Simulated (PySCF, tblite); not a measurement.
# C4H5GeNO: geometry, infrared bands and NMR shifts

Wanted: the infrared bands and NMR shifts of C4H5GeNO (`C#C[C@H]1N[C](=O)[GeH2]1`), by calculation.

Computed with tblite 0.8.0 and PySCF 2.14.0, with density-fitted response routines of our own, on a single molecule in the gas phase. Atoms are numbered from 0 throughout.

### 1 Starting geometry

12 atoms, charge 0, multiplicity 1; geometry from: force field or distance geometry start.

Bonds of the start (Å): C0–C1 1.22, C1–C2 1.47, C2–N3 1.47, N3–C4 1.41, C4–O5 1.26, C4–Ge6 1.93, Ge6–C2 1.90, C0–H7 1.06, C2–H8 1.10, N3–H9 1.03, Ge6–H10 1.52, Ge6–H11 1.55.

### 2 Relaxing the molecule with GFN2-xTB

What the job is given:

```
{"job": {"kind": "relax", "xc": "GFN2-xTB", "basis": "xTB"}, "charge": 0, "multiplicity": 1}
C      2.483400    -1.180600    -0.140600
C      1.468600    -0.628900     0.244000
C      0.260100     0.052400     0.728100
N      0.031100     1.309600     0.007200
C     -1.369600     1.209800     0.177600
O     -2.259400     2.086000     0.352000
Ge    -1.318000    -0.709800    -0.018400
H      3.376500    -1.641500    -0.489600
H      0.257800     0.107400     1.830100
H      0.710200     1.965200    -0.415900
H     -1.347900    -1.132300    -1.480300
H     -2.291600    -1.438000     0.944400
```

Launch:

```console
$ OMP_NUM_THREADS=1 python probes_run.py task.json out
```

This one command runs all jobs of the session in turn.

**Question.** This job is followed by: GFN2-xTB harmonic vibrations, gas phase; GIAO PBE0/pcSseg-1 NMR shielding, non-relativistic, gas phase. Predict these results of the whole session: strongest single infrared mode (GFN2-xTB); zero-point energy (GFN2-xTB); ¹³C shifts against TMS (PBE0/pcSseg-1); ¹H shifts against TMS (PBE0/pcSseg-1); ¹⁵N shifts against NH3 (PBE0/pcSseg-1); ¹⁷O shifts against H2O (PBE0/pcSseg-1); ⁷³Ge shifts against GeMe4 (PBE0/pcSseg-1).

The runs gave:

| quantity | value |
| --- | --- |
| strongest single infrared mode (GFN2-xTB) | 1852 cm⁻¹, 570 km/mol |
| zero-point energy (GFN2-xTB) | 45.6 kcal/mol |
| ¹³C shifts against TMS (PBE0/pcSseg-1) | 169.2, 88.6, 80.7, 32.6 ppm |
| ¹H shifts against TMS (PBE0/pcSseg-1) | 5.67, 5.43, 5.24, 3.83, 2.04 ppm |
| ¹⁵N shifts against NH3 (PBE0/pcSseg-1) | 164.5 ppm |
| ¹⁷O shifts against H2O (PBE0/pcSseg-1) | 450.5 ppm |
| ⁷³Ge shifts against GeMe4 (PBE0/pcSseg-1) | -69 ppm |

Relaxing lowered the energy by 1.534 eV in 80 steps; the close pair that moved most is C2–Ge6, from 1.905 to 2.049 Å. All 30 modes are real, so the xTB geometry is a minimum. The strongest single mode, at 1852 cm⁻¹, moves mainly C4. Unscaled tight-binding wavenumbers are off by several per cent, some by more. Its intensities can rank the bands wrongly. At PBE0/pcSseg-1: The largest span, 549 ppm, is at O5, where the paramagnetic term is -512 ppm. Spin-orbit coupling is left out, which matters for shieldings and couplings at and beside the heavy atoms.

Wall-clock times with 12 atoms in the input: PBE0/pcSseg-1 NMR shielding in PySCF, 41 s, on one thread of Arm Neoverse N1. The hosts were shared with other jobs, which can slow a run.
